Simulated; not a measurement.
# CsO: the cost of one run

Program: an electronic-structure code. Level of theory: DFT PBE, scalar-relativistic, plane waves, PAW. These are calculated values, not measurements.

4 further runs of the same task are left out: 4 set aside as unsound or not needed.

## (1) The system as given

Symmetry: Pnma, No. 62, orthorhombic system. Conventional cell: a = 8.361 Å, b = 4.483 Å, c = 6.167 Å, α = 90.00°, β = 90.00°, γ = 90.00°. Cs (site symmetry m) is surrounded by 7 O at 3.22 to 3.40 Å. Around O (site symmetry m) lie 2 O at 2.69 Å and 7 Cs at 3.22 to 3.40 Å.

Structure file:

```cif
data_structure
_symmetry_space_group_name_H-M 'P 1'
_symmetry_Int_Tables_number 1
_cell_length_a 8.3611
_cell_length_b 4.4826
_cell_length_c 6.1670
_cell_angle_alpha 90.000
_cell_angle_beta 90.000
_cell_angle_gamma 90.000
_cell_volume 231.14
loop_
_atom_site_label
_atom_site_type_symbol
_atom_site_fract_x
_atom_site_fract_y
_atom_site_fract_z
_atom_site_occupancy
Cs1 Cs 0.18000 0.25000 0.12500 1
Cs2 Cs 0.82000 0.75000 0.87500 1
Cs3 Cs 0.32000 0.75000 0.62500 1
Cs4 Cs 0.68000 0.25000 0.37500 1
O1 O 0.03600 0.25000 0.61000 1
O2 O 0.96400 0.75000 0.39000 1
O3 O 0.46400 0.75000 0.11000 1
O4 O 0.53600 0.25000 0.89000 1
```

This is candidate A: FeB type (Pnma, No. 62).

(A quick probe on a coarse mesh, which set the mesh and smearing, is not shown.)

## (3) Relaxing cell and atoms (candidate A)

The input, input.yaml:

```yaml
crystal:
  lattice:
    - [8.361141931, 0.0, 0.0]
    - [0.0, 4.4826067568, 0.0]
    - [0.0, 0.0, 6.1670078702]
  atoms:
    - { symbol: Cs, position: [0.18, 0.25, 0.125] }
    - { symbol: Cs, position: [0.82, 0.75, 0.875] }
    - { symbol: Cs, position: [0.32, 0.75, 0.625] }
    - { symbol: Cs, position: [0.68, 0.25, 0.375] }
    - { symbol: O, position: [0.036, 0.25, 0.61], spin: 1.07 }
    - { symbol: O, position: [0.964, 0.75, 0.39], spin: 1.07 }
    - { symbol: O, position: [0.464, 0.75, 0.11], spin: 1.07 }
    - { symbol: O, position: [0.536, 0.25, 0.89], spin: 1.07 }
basis:
  ecutwfc: 420
kpoints:
  mp_grid: { grid: [4, 8, 6] }
hamiltonian:
  xc: pbe
scf:
  occupations: { method: gaussian, width: 0.01 }
output:
  forces: true
  stress: true
  eigenvalues: true
  populations: true
magnetization:
  spin_polarized: true
relax:
  adjacent_minimum: "off"
  f_tol: 0.01
  max_steps: 80
  cell: { stress_tol: 0.05 }
```

On the command line:

```sh
$ dft run input.yaml --threads 1 --pin off --max-ram 2560MiB --backend cpu --events-out ev --progress --plain --runs-dir out
```

**Question.** How long does this run take on 1 thread of Intel Xeon Platinum 8259CL at 2.50GHz (Skylake/Cascade Lake), shared host, and how much memory does it need?

About 13 min, with a peak of 1.1 GiB.
